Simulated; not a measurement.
**Sn2GeO3: further runs on a relaxed guess**

Aim: for this structure of Sn2GeO3, get its elastic tensor, locate the band edges and the effective masses and repeat the electronic structure at other levels of theory.

Computed with an electronic-structure code (DFT PBE, scalar-relativistic, plane waves, PAW, unless a step names another level, unless a step's input says otherwise).

1 further run of the same task is left out (set aside as unsound or not needed). Runs told in other sessions of the task aren't counted.

## Step 1: The system as given

The structure is monoclinic, space group Pm (No. 6). Conventional cell: a = 4.140 Å, b = 3.526 Å, c = 14.876 Å, α = 90.00°, β = 90.03°, γ = 90.00°. Sn (site symmetry m) is surrounded by 4 O at 2.18 to 2.43 Å. Around Sn (site symmetry m) lie 4 O at 2.18 to 2.42 Å. Sn (site symmetry m) is surrounded by 4 O at 2.21 to 2.31 Å. Sn (site symmetry m) is surrounded by 4 O at 2.20 to 2.30 Å. Ge (site symmetry m) is surrounded by 3 O at 1.93 to 2.09 Å. O (site symmetry m) has 1 Ge at 1.93 Å and 2 Sn at 2.18 Å in its first shell of neighbours. Only part of the 12 independent sites is listed.

Structure file:

```
Sn Ge O
1.0
     4.14034    0.00000    0.00145
     0.00000    3.52588    0.00000
    -0.01179    0.00000   14.87624
Sn Ge O
4 2 6
Direct
  0.97529 0.50000 0.07762
  0.01067 0.50000 0.40305
  0.01401 0.50000 0.74972
  0.51325 0.00000 0.59298
  0.55042 0.00000 0.25758
  0.43601 0.00000 0.93191
  0.02191 0.00000 0.99203
  0.96495 0.00000 0.31747
  0.01325 0.00000 0.66062
  0.49978 0.50000 0.00505
  0.48757 0.50000 0.33085
  0.51289 0.50000 0.68112
```

It is the end of an earlier relaxation with the same method, from a generated guess; it needn't be the stable form of this composition. At a tolerance of 0.02 Å it has space group Pm (No. 6); it has 18.10 Å³/atom, an uncorrected energy of -1.18 eV/atom over the elements and, on its mesh, gap 0.90 eV.

## Step 2: Strained cells: the elastic tensor

Input file input.yaml:

```yaml
crystal:
  lattice:
    - [4.1571398316, 0.0, 0.0010258673]
    - [0.0, 3.5129523552, 0.0]
    - [-0.0133721833, 0.0, 14.899897508]
  atoms:
    - { symbol: Sn, position: [0.9749621345, 0.5, 0.077436213] }
    - { symbol: Sn, position: [0.0110444136, 0.5, 0.4030422519] }
    - { symbol: Sn, position: [0.0142562101, 0.5, 0.7495176504] }
    - { symbol: Sn, position: [0.5132093707, 0.0, 0.5931731854] }
    - { symbol: Ge, position: [0.5497540437, 0.0, 0.2577669921] }
    - { symbol: Ge, position: [0.4365138298, 0.0, 0.9319811627] }
    - { symbol: O, position: [0.0240317198, 0.0, 0.9917314495] }
    - { symbol: O, position: [0.9627067299, 0.0, 0.317325599] }
    - { symbol: O, position: [0.0132510754, 0.0, 0.6601490309] }
    - { symbol: O, position: [0.5019164707, 0.5, 0.0052212731] }
    - { symbol: O, position: [0.4853126457, 0.5, 0.3311398226] }
    - { symbol: O, position: [0.5130413564, 0.5, 0.6815153695] }
basis:
  ecutwfc: 420
kpoints:
  mp_grid: { grid: [8, 8, 2] }
hamiltonian:
  xc: pbe
scf:
  occupations: { method: fixed }
output:
  forces: true
  stress: true
  eigenvalues: true
  polarization: {}
elastic:
  mode: relaxed_ion
  stencil: two_point
```

On the command line:

```
dft run input.yaml --threads 4 --pin off --max-ram 8192MiB --backend cpu --events-out ev --progress --plain --runs-dir out
```

What it wrote:

```text
Warning: RAYON_NUM_THREADS=4 ignored (pool sized by the plan → 4); use --threads N
Engine: dft, x86_64-unknown-linux-gnu
Pseudopotentials: kind: paw
Pseudopotential: Sn, paw, valence charge 14, recommended cutoff 420 eV (normal), Sn.paw
Pseudopotential: Ge, paw, valence charge 14, recommended cutoff 420 eV (normal), Ge.paw
Pseudopotential: O, paw, valence charge 6, recommended cutoff 420 eV (normal), O.paw
Functional definition: PBE
  parameter kappa = 0.804
  parameter beta = 0.06672455060314922
  exchange = pbe_x(kappa = kappa, mu = beta*pi^2/3)
  correlation = pbe_c(beta = beta)
Crystal: 12 atoms, lattice volume = 217.596 Å³
Basis set: ecut = 420 eV, 4215 PW (Γ), exchange–correlation on 60×48×200 points (8 copies of the dense FFT grid, shifted against one another)
Bands: 72, of which v1, the nominal top of the filled ones, is band 60 counted from 1 (59 counted from 0)
Symmetry: 2 space group operations
Space group: Pm (ITA 6), of the structure as read, at distance tolerance 6.0e-5 Å
k-points: 50 of 128 (time reversal used)
Non-local potential: Sn, projectors of the file, l = 0: 2, l = 1: 2, l = 2: 2, l = 3: 2
Non-local potential: Ge, projectors of the file, l = 0: 2, l = 1: 2, l = 2: 3, l = 3: 1
Non-local potential: O, projectors of the file, l = 0: 2, l = 1: 2, l = 2: 1
PAW form: soft (Blöchl's): semilocal exchange-correlation on the pseudo side does not see the compensation charge
PAW one-centre angular grid: Sn, 590 points (default); XC on 64 Gauss nodes
PAW one-centre angular grid: Ge, 590 points (default); XC on 64 Gauss nodes
PAW one-centre angular grid: O, 110 points (default); XC on 64 Gauss nodes
Initial density: superposition of atomic densities (neutral atoms: chi_scale 0, normalization atom), corrected by the library's trained network
Initial wavefunctions: pseudopotential atomic-orbital guess
Functional: x = pbe(κ = 0.804, μ = 0.2195149727645171), c = pbe(β = 0.06672455060314922)
SCF iter   1: F=—  HF=-36090.801045 eV  |F-HF|=—  |Δ(HF+E_count)|=         —  Δρ=2.15e-3  dr2=2.15e-2  ethr=1.77e-3  ⟨swp⟩=5.0  Hψ=12650  notcnv=0  defer=461
preconditioner: auto → Resta (q_TF=auto, 2.471 Å⁻¹)  ε∞=3.2  [insulator: Δε(μ)=0.892 eV  Ē_g=18.565 eV  n_scr=58 (ndim 8)  ℏωp=27.6 eV  f_vac=0.044  ε∞_Penn≈3.2]
SCF iter   2: F=—  HF=-36090.799003 eV  |F-HF|=—  |Δ(HF+E_count)|=   2.04e-3  Δρ=1.25e-3  dr2=2.46e-3  ethr=1.79e-5  ⟨swp⟩=2.3  Hψ=7198  notcnv=0  defer=500
SCF iter   3: F=—  HF=-36090.799602 eV  |F-HF|=—  |Δ(HF+E_count)|=   5.99e-4  Δρ=6.49e-4  dr2=7.63e-4  ethr=2.05e-6  ⟨swp⟩=2.0  Hψ=6401  notcnv=0  defer=500
SCF iter   4: F=—  HF=-36090.799894 eV  |F-HF|=—  |Δ(HF+E_count)|=   2.92e-4  Δρ=2.61e-4  dr2=1.23e-4  ethr=6.36e-7  ⟨swp⟩=2.0  Hψ=4927  notcnv=0  defer=500
SCF iter   5: F=—  HF=-36090.799962 eV  |F-HF|=—  |Δ(HF+E_count)|=   6.83e-5  Δρ=9.64e-5  dr2=1.85e-5  ethr=1.03e-7  ⟨swp⟩=2.0  Hψ=6177  notcnv=0  defer=278
SCF iter   6: F=—  HF=-36090.799907 eV  |F-HF|=—  |Δ(HF+E_count)|=   5.49e-5  Δρ=4.20e-5  dr2=3.34e-6  ethr=1.55e-8  ⟨swp⟩=2.0  Hψ=6327  notcnv=0  defer=273
SCF iter   7: F=—  HF=-36090.799908 eV  |F-HF|=—  |Δ(HF+E_count)|=   7.28e-7  Δρ=2.01e-5  dr2=7.05e-7  ethr=2.78e-9  ⟨swp⟩=2.0  Hψ=4760  notcnv=0  defer=273
SCF iter   8: F=—  HF=-36090.799908 eV  |F-HF|=—  |Δ(HF+E_count)|=   2.67e-7  Δρ=5.90e-6  dr2=6.61e-8  ethr=5.88e-10  ⟨swp⟩=2.0  Hψ=6179  notcnv=0  defer=273
SCF iter   9: F=—  HF=-36090.799908 eV  |F-HF|=—  |Δ(HF+E_count)|=   8.12e-8  Δρ=3.29e-6  dr2=2.41e-8  ethr=5.51e-11  ⟨swp⟩=2.0  Hψ=4775  notcnv=0  defer=273
SCF iter  10: F=—  HF=-36090.799908 eV  |F-HF|=—  |Δ(HF+E_count)|=   4.90e-9  Δρ=1.04e-6  dr2=1.94e-9  ethr=2.01e-11  ⟨swp⟩=2.0  Hψ=4775  notcnv=0  defer=273
SCF iter  11: F=—  HF=-36090.799908 eV  |F-HF|=—  |Δ(HF+E_count)|=   2.29e-9  Δρ=3.40e-7  dr2=2.50e-10  ethr=1.62e-12  ⟨swp⟩=2.0  Hψ=4571  notcnv=0  defer=273
SCF iter  12: F=—  HF=-36090.799908 eV  |F-HF|=—  |Δ(HF+E_count)|=  4.07e-10  Δρ=3.29e-7  dr2=2.17e-10  ethr=2.08e-13 (applied; sched 1.00e-12)  ⟨swp⟩=2.0  Hψ=6327  notcnv=0  defer=273
SCF iter  13: F=—  HF=-36090.799908 eV  |F-HF|=—  |Δ(HF+E_count)|=  1.46e-11  Δρ=7.40e-8  dr2=1.17e-11  ethr=1.81e-13 (applied; sched 1.00e-12)  ⟨swp⟩=2.0  Hψ=4704  notcnv=0  defer=273
SCF iter  14: F=—  HF=-36090.799908 eV  |F-HF|=—  |Δ(HF+E_count)|=    0.00e0  Δρ=3.49e-8  dr2=2.46e-12  ethr=9.72e-15 (applied; sched 1.00e-12)  ⟨swp⟩=2.0  Hψ=6327  notcnv=0  defer=273
SCF iter  15: F=—  HF=-36090.799908 eV  |F-HF|=—  |Δ(HF+E_count)|=    0.00e0  Δρ=2.47e-8  dr2=1.20e-12  ethr=2.05e-15 (applied; sched 1.00e-12)  ⟨swp⟩=2.0  Hψ=6327  notcnv=0  defer=273
SCF iter  16: F=—  HF=-36090.799908 eV  |F-HF|=—  |Δ(HF+E_count)|=  1.46e-11  Δρ=8.31e-9  dr2=1.33e-13  ethr=9.97e-16 (applied; sched 1.00e-12)  ⟨swp⟩=2.0  Hψ=4827  notcnv=0  defer=273
SCF iter  17: F=-36090.799908 eV  HF=-36090.799908 eV  |F-HF|=7.28e-12  |Δ(HF+E_count)|=  7.28e-12  Δρ=4.20e-9  dr2=3.65e-14  ethr=1.00e-12  ⟨swp⟩=12.1  Hψ=16318  notcnv=0
SCF 1 converged in 17 iterations: F = -36090.799908 eV  dr2 = 3.65e-14
relax step   1: F+E_penalty+E_count = -36090.79990818 eV  Δ(F+E_penalty+E_count) = +0.000e0 eV  max|allowed force component| = 2.271e-4 eV/Å  Δτ_max = 0.0000 Å  (17 SCF iters, accepted)
[... from here on, the SCF cycles and remarks between the steps are left out, and one step in 2 is shown ...]
relax step   2: F+E_penalty+E_count = -36090.79990819 eV  Δ(F+E_penalty+E_count) = -9.968e-9 eV  max|allowed force component| = 1.177e-4 eV/Å  Δτ_max = 0.0003 Å  (15 SCF iters, accepted)
relax step   4: F+E_penalty+E_count = -36090.79990820 eV  Δ(F+E_penalty+E_count) = -1.528e-9 eV  max|allowed force component| = 5.118e-5 eV/Å  Δτ_max = 0.0001 Å  (9 SCF iters, accepted)
relax step   6: F+E_penalty+E_count = -36090.79990820 eV  Δ(F+E_penalty+E_count) = -1.317e-9 eV  max|allowed force component| = 1.627e-5 eV/Å  Δτ_max = 0.0000 Å  (8 SCF iters, accepted)
relax step   2: F+E_penalty+E_count = -36090.79965996 eV  Δ(F+E_penalty+E_count) = -8.040e-5 eV  max|allowed force component| = 2.563e-2 eV/Å  Δτ_max = 0.0045 Å  (14 SCF iters, accepted)
relax step   4: F+E_penalty+E_count = -36090.79978696 eV  Δ(F+E_penalty+E_count) = -6.377e-5 eV  max|allowed force component| = 5.160e-3 eV/Å  Δτ_max = 0.0045 Å  (13 SCF iters, accepted)
relax step   6: F+E_penalty+E_count = -36090.79979500 eV  Δ(F+E_penalty+E_count) = -2.565e-7 eV  max|allowed force component| = 4.490e-4 eV/Å  Δτ_max = 0.0003 Å  (11 SCF iters, accepted)
relax step   8: F+E_penalty+E_count = -36090.79979503 eV  Δ(F+E_penalty+E_count) = -2.138e-8 eV  max|allowed force component| = 5.413e-5 eV/Å  Δτ_max = 0.0000 Å  (9 SCF iters, accepted)
relax step   1: F+E_penalty+E_count = -36090.79955735 eV  Δ(F+E_penalty+E_count) = +0.000e0 eV  max|allowed force component| = 2.315e-2 eV/Å  Δτ_max = 0.0000 Å  (15 SCF iters, accepted)
relax step   3: F+E_penalty+E_count = -36090.79969908 eV  Δ(F+E_penalty+E_count) = -6.448e-5 eV  max|allowed force component| = 1.383e-2 eV/Å  Δτ_max = 0.0023 Å  (13 SCF iters, accepted)
relax step   5: F+E_penalty+E_count = -36090.79977170 eV  Δ(F+E_penalty+E_count) = -6.645e-6 eV  max|allowed force component| = 1.076e-3 eV/Å  Δτ_max = 0.0015 Å  (12 SCF iters, accepted)
relax step   7: F+E_penalty+E_count = -36090.79977195 eV  Δ(F+E_penalty+E_count) = -2.298e-8 eV  max|allowed force component| = 1.810e-4 eV/Å  Δτ_max = 0.0003 Å  (10 SCF iters, accepted)
relax step   9: F+E_penalty+E_count = -36090.79977197 eV  Δ(F+E_penalty+E_count) = -3.034e-9 eV  max|allowed force component| = 4.516e-5 eV/Å  Δτ_max = 0.0000 Å  (9 SCF iters, accepted)
relax step   2: F+E_penalty+E_count = -36090.79973669 eV  Δ(F+E_penalty+E_count) = -1.310e-4 eV  max|allowed force component| = 1.302e-2 eV/Å  Δτ_max = 0.0051 Å  (14 SCF iters, accepted)
relax step   4: F+E_penalty+E_count = -36090.79978152 eV  Δ(F+E_penalty+E_count) = -9.195e-6 eV  max|allowed force component| = 1.810e-3 eV/Å  Δτ_max = 0.0018 Å  (12 SCF iters, accepted)
relax step   6: F+E_penalty+E_count = -36090.79978263 eV  Δ(F+E_penalty+E_count) = -8.653e-8 eV  max|allowed force component| = 1.303e-4 eV/Å  Δτ_max = 0.0002 Å  (10 SCF iters, accepted)
relax step   1: F+E_penalty+E_count = -36090.79962279 eV  Δ(F+E_penalty+E_count) = +0.000e0 eV  max|allowed force component| = 2.566e-2 eV/Å  Δτ_max = 0.0000 Å  (16 SCF iters, accepted)
relax step   3: F+E_penalty+E_count = -36090.79978668 eV  Δ(F+E_penalty+E_count) = -3.514e-5 eV  max|allowed force component| = 4.639e-3 eV/Å  Δτ_max = 0.0012 Å  (12 SCF iters, accepted)
relax step   5: F+E_penalty+E_count = -36090.79979651 eV  Δ(F+E_penalty+E_count) = -6.833e-6 eV  max|allowed force component| = 8.896e-4 eV/Å  Δτ_max = 0.0013 Å  (12 SCF iters, accepted)
relax step   7: F+E_penalty+E_count = -36090.79979669 eV  Δ(F+E_penalty+E_count) = -6.649e-8 eV  max|allowed force component| = 2.235e-4 eV/Å  Δτ_max = 0.0001 Å  (10 SCF iters, accepted)
relax step   1: F+E_penalty+E_count = -36090.79966668 eV  Δ(F+E_penalty+E_count) = +0.000e0 eV  max|allowed force component| = 4.043e-2 eV/Å  Δτ_max = 0.0000 Å  (15 SCF iters, accepted)
relax step   3: F+E_penalty+E_count = -36090.79988373 eV  Δ(F+E_penalty+E_count) = -1.252e-4 eV  max|allowed force component| = 4.241e-3 eV/Å  Δτ_max = 0.0033 Å  (14 SCF iters, accepted)
relax step   5: F+E_penalty+E_count = -36090.79988861 eV  Δ(F+E_penalty+E_count) = -2.527e-6 eV  max|allowed force component| = 5.139e-4 eV/Å  Δτ_max = 0.0004 Å  (11 SCF iters, accepted)
relax step   7: F+E_penalty+E_count = -36090.79988869 eV  Δ(F+E_penalty+E_count) = -5.850e-9 eV  max|allowed force component| = 5.748e-5 eV/Å  Δτ_max = 0.0001 Å  (9 SCF iters, accepted)
relax step   9: F+E_penalty+E_count = -36090.79988869 eV  Δ(F+E_penalty+E_count) = -1.157e-9 eV  max|allowed force component| = 1.744e-5 eV/Å  Δτ_max = 0.0000 Å  (8 SCF iters, accepted)
relax step   2: F+E_penalty+E_count = -36090.79982362 eV  Δ(F+E_penalty+E_count) = -8.987e-5 eV  max|allowed force component| = 3.788e-2 eV/Å  Δτ_max = 0.0049 Å  (14 SCF iters, accepted)
relax step   4: F+E_penalty+E_count = -36090.79995347 eV  Δ(F+E_penalty+E_count) = -2.211e-6 eV  max|allowed force component| = 3.740e-3 eV/Å  Δτ_max = 0.0017 Å  (12 SCF iters, accepted)
relax step   6: F+E_penalty+E_count = -36090.79995604 eV  Δ(F+E_penalty+E_count) = -5.972e-8 eV  max|allowed force component| = 2.198e-4 eV/Å  Δτ_max = 0.0001 Å  (9 SCF iters, accepted)
relax step   8: F+E_penalty+E_count = -36090.79995604 eV  Δ(F+E_penalty+E_count) = +7.931e-10 eV  max|allowed force component| = 1.918e-4 eV/Å  Δτ_max = 0.0000 Å  (8 SCF iters, rejected (line search))
relax step   1: F+E_penalty+E_count = -36090.79979952 eV  Δ(F+E_penalty+E_count) = +0.000e0 eV  max|allowed force component| = 1.545e-2 eV/Å  Δτ_max = 0.0000 Å  (13 SCF iters, accepted)
relax step   3: F+E_penalty+E_count = -36090.79987672 eV  Δ(F+E_penalty+E_count) = -2.914e-5 eV  max|allowed force component| = 1.452e-3 eV/Å  Δτ_max = 0.0012 Å  (11 SCF iters, accepted)
relax step   5: F+E_penalty+E_count = -36090.79987749 eV  Δ(F+E_penalty+E_count) = -7.664e-7 eV  max|allowed force component| = 7.775e-5 eV/Å  Δτ_max = 0.0005 Å  (11 SCF iters, accepted)
relax step   7: F+E_penalty+E_count = -36090.79987750 eV  Δ(F+E_penalty+E_count) = +1.346e-9 eV  max|allowed force component| = 1.294e-4 eV/Å  Δτ_max = 0.0001 Å  (9 SCF iters, rejected (line search))
relax step   1: F+E_penalty+E_count = -36090.79979952 eV  Δ(F+E_penalty+E_count) = +0.000e0 eV  max|allowed force component| = 1.545e-2 eV/Å  Δτ_max = 0.0000 Å  (13 SCF iters, accepted)
relax step   3: F+E_penalty+E_count = -36090.79987672 eV  Δ(F+E_penalty+E_count) = -2.914e-5 eV  max|allowed force component| = 1.452e-3 eV/Å  Δτ_max = 0.0012 Å  (11 SCF iters, accepted)
relax step   5: F+E_penalty+E_count = -36090.79987749 eV  Δ(F+E_penalty+E_count) = -7.663e-7 eV  max|allowed force component| = 7.775e-5 eV/Å  Δτ_max = 0.0005 Å  (11 SCF iters, accepted)
relax step   7: F+E_penalty+E_count = -36090.79987750 eV  Δ(F+E_penalty+E_count) = +1.368e-9 eV  max|allowed force component| = 1.294e-4 eV/Å  Δτ_max = 0.0001 Å  (9 SCF iters, rejected (line search))
relax step   1: F+E_penalty+E_count = -36090.79983966 eV  Δ(F+E_penalty+E_count) = +0.000e0 eV  max|allowed force component| = 1.444e-2 eV/Å  Δτ_max = 0.0000 Å  (14 SCF iters, accepted)
relax step   3: F+E_penalty+E_count = -36090.79989850 eV  Δ(F+E_penalty+E_count) = -2.761e-5 eV  max|allowed force component| = 4.507e-3 eV/Å  Δτ_max = 0.0018 Å  (13 SCF iters, accepted)
relax step   5: F+E_penalty+E_count = -36090.79990527 eV  Δ(F+E_penalty+E_count) = -6.776e-6 eV  max|allowed force component| = 1.503e-3 eV/Å  Δτ_max = 0.0012 Å  (12 SCF iters, accepted)
relax step   7: F+E_penalty+E_count = -36090.79990622 eV  Δ(F+E_penalty+E_count) = -3.110e-7 eV  max|allowed force component| = 1.245e-4 eV/Å  Δτ_max = 0.0002 Å  (9 SCF iters, accepted)
relax step   9: F+E_penalty+E_count = -36090.79990623 eV  Δ(F+E_penalty+E_count) = -1.848e-9 eV  max|allowed force component| = 5.795e-5 eV/Å  Δτ_max = 0.0001 Å  (10 SCF iters, accepted)
relax step  10: F+E_penalty+E_count = -36090.79990623 eV  Δ(F+E_penalty+E_count) = -2.154e-9 eV  max|allowed force component| = 9.113e-6 eV/Å  Δτ_max = 0.0000 Å  (9 SCF iters, accepted)
[... 11 lines left out ...]
SCF 93 converged in 10 iterations: F = -36090.799906 eV  dr2 = 1.04e-14
NSCF: frozen V_eff on 52 k-points
NSCF: frozen V_eff on 90 k-points
Step cancelled. What follows is not a result of the run: it is the report of the last solve that finished, which converged after 10 SCF iterations.
Free energy (F): -36090.799906 eV
Harris-Foulkes:  -36090.799906 eV  (|F-HF|=0.00e0)
Internal energy: -36090.799906 eV  (E = F + TS)
E sigma→0 (E₀):  -36090.799906 eV
Fermi energy:    7.964457 eV
--- Per-component energies (eV) ---
  E_band       = -808.589523
  E_kinetic    = 2011.745901
  E_local      = -11856.730351  (includes V_loc(G=0)·N_el)
  E_nonlocal   = 990.736764
  E_hartree    = 5682.224233
  E_xc         = -2121.974611
  E_vxc        = -1074.583785  (∫ρ·V_xc dr)
  E_paw        = -21524.408545  (= ΣΔE_a)
  E_vpaw       = -2244.221526  (= ΣTr[D̂ρ^β])
  E_aug_tail   = 0.015007  (compensation charges beyond the density's cutoff)
  E_ewald      = -9272.408306
  E_smearing   = -0.000000  (= −TS)
  E_closure    = 0.000000  (closes the sum)
  Σ components = -36090.799906   (vs F -36090.799906, Δ=0.00e0)
--- Forces (eV/Å), atoms counted from 1 ---
  atom   1  Sn     0.00000018    -0.00000000    -0.00000483
  atom   2  Sn     0.00000174     0.00000000    -0.00000535
  atom   3  Sn    -0.00000249    -0.00000000     0.00000496
  atom   4  Sn     0.00000355     0.00000000    -0.00000299
  atom   5  Ge     0.00000389    -0.00000000     0.00000917
  atom   6  Ge    -0.00000061     0.00000000     0.00000905
  atom   7  O      0.00000088     0.00000000    -0.00000254
  atom   8  O     -0.00000213    -0.00000000    -0.00000357
  atom   9  O     -0.00000130     0.00000000     0.00000348
  atom  10  O     -0.00000026    -0.00000000    -0.00000278
  atom  11  O     -0.00000423     0.00000000     0.00000040
  atom  12  O      0.00000075    -0.00000000    -0.00000520
  max |Σ_I F_I| component: 1.86e-7 eV/Å
--- Stress (GPa, compression-positive) ---
        0.007095       0.000000       0.023280
        0.000000      -0.003620       0.000000
        0.023280       0.000000       0.004081
  P = ⅓ Tr σ = 0.0025 GPa (0.025 kbar)
End of that report.
Error: SIGTERM received: cancelled by the caller ahead of an NSCF pass
```

Wall time 19 min (4 threads of AMD EPYC 9R45 (Zen 5), shared host).

Time ran out before the run ended; nothing from it is used below.

## Step 3: Band edges anywhere in the zone

Input file input.yaml:

```yaml
crystal:
  lattice:
    - [4.1403437977, 0.0, 0.0014505825]
    - [0.0, 3.5258840406, 0.0]
    - [-0.0117900663, 0.0, 14.8762406432]
  atoms:
    - { symbol: Sn, position: [0.975291271, 0.5, 0.0776232382] }
    - { symbol: Sn, position: [0.0106712899, 0.5, 0.4030458983] }
    - { symbol: Sn, position: [0.014007997, 0.5, 0.7497162658] }
    - { symbol: Sn, position: [0.513249853, 0.0, 0.5929793007] }
    - { symbol: Ge, position: [0.5504240132, 0.0, 0.2575780087] }
    - { symbol: Ge, position: [0.4360054019, 0.0, 0.9319061233] }
    - { symbol: O, position: [0.0219086102, 0.0, 0.9920328532] }
    - { symbol: O, position: [0.9649507798, 0.0, 0.3174691702] }
    - { symbol: O, position: [0.0132469561, 0.0, 0.6606230647] }
    - { symbol: O, position: [0.4997779866, 0.5, 0.0050532843] }
    - { symbol: O, position: [0.4875740923, 0.5, 0.330849952] }
    - { symbol: O, position: [0.5128917493, 0.5, 0.6811228408] }
basis:
  ecutwfc: 420
kpoints:
  mp_grid: { grid: [8, 8, 2] }
  band_path: { path: [VBM, CBM], npoints: 2 }
hamiltonian:
  xc: pbe
scf:
  occupations: { method: gaussian, width: 0.02 }
output:
  forces: false
  stress: false
  eigenvalues: true
checkpoint:
  read: start.run
  write: ck
  compress: false
  write_wavefunctions: false
  write_every: 100000
```

On the command line:

```
dft run input.yaml --threads 4 --pin off --max-ram 8192MiB --backend cpu --events-out ev --progress --plain --runs-dir out
```

What it wrote (excerpt; [...] marks lines left out):

```text
Warning: checkpoint.read: basis.xc_grid differs: saved 2, current 1 (points along each axis for each point of the dense box; where the key is left out runs that use forces, runs that use the stress, dielectric runs by a finite field, finite-displacement phonons, runs of [...]
Warning: RAYON_NUM_THREADS=4 ignored (pool sized by the plan → 4); use --threads N
[...]
[... 5 set-up lines as earlier in the session ...]
[...]
Crystal: 12 atoms, lattice volume = 217.169 Å³
Basis set: ecut = 420 eV, 4211 PW (Γ)
Bands: 72, of which v1, the nominal top of the filled ones, is band 60 counted from 1 (59 counted from 0)
[... 2 set-up lines as earlier in the session ...]
k-points: 50 of 128 (time reversal used)
[...]
SCF iter   1: F=—  HF=-36090.799820 eV  |F-HF|=—  |Δ(HF+E_count)|=         —  Δρ=6.07e-6  dr2=7.04e-8  ethr=1.09e-7  ⟨swp⟩=3.0  Hψ=23921  notcnv=0
[...]
SCF iter   3: F=-36090.799819 eV  HF=-36090.799819 eV  |F-HF|=1.17e-8  |Δ(HF+E_count)|=   1.39e-8  Δρ=2.13e-6  dr2=9.39e-9  ethr=2.30e-11  ⟨swp⟩=1.0  Hψ=8760  notcnv=0
[...]
NSCF: frozen V_eff on 80 k-points
NSCF: frozen V_eff on 80 k-points
NSCF: frozen V_eff on 80 k-points
NSCF: frozen V_eff on 80 k-points
NSCF: frozen V_eff on 72 k-points
NSCF: frozen V_eff on 18 k-points
NSCF: frozen V_eff on 10 k-points
NSCF: frozen V_eff on 18 k-points
NSCF: frozen V_eff on 18 k-points
NSCF: frozen V_eff on 18 k-points
NSCF: frozen V_eff on 11 k-points
NSCF: frozen V_eff on 3 k-points
NSCF: frozen V_eff on 4 k-points
NSCF: frozen V_eff on 3 k-points
SCF converged after 3 iterations
Free energy (F): -36090.799819 eV
[...]
E sigma→0 (E₀):  -36090.799819 eV
Fermi energy:    8.439394 eV
[...]
--- Band table (eV; the first three rows and the last of 50) ---
[...]
```

It took 44 s on 4 threads of AMD EPYC 9R45 (Zen 5), shared host; peak memory 1.1 GiB.

start.run is the saved state of the run that this one goes on from.

[end of part 1 of 2]
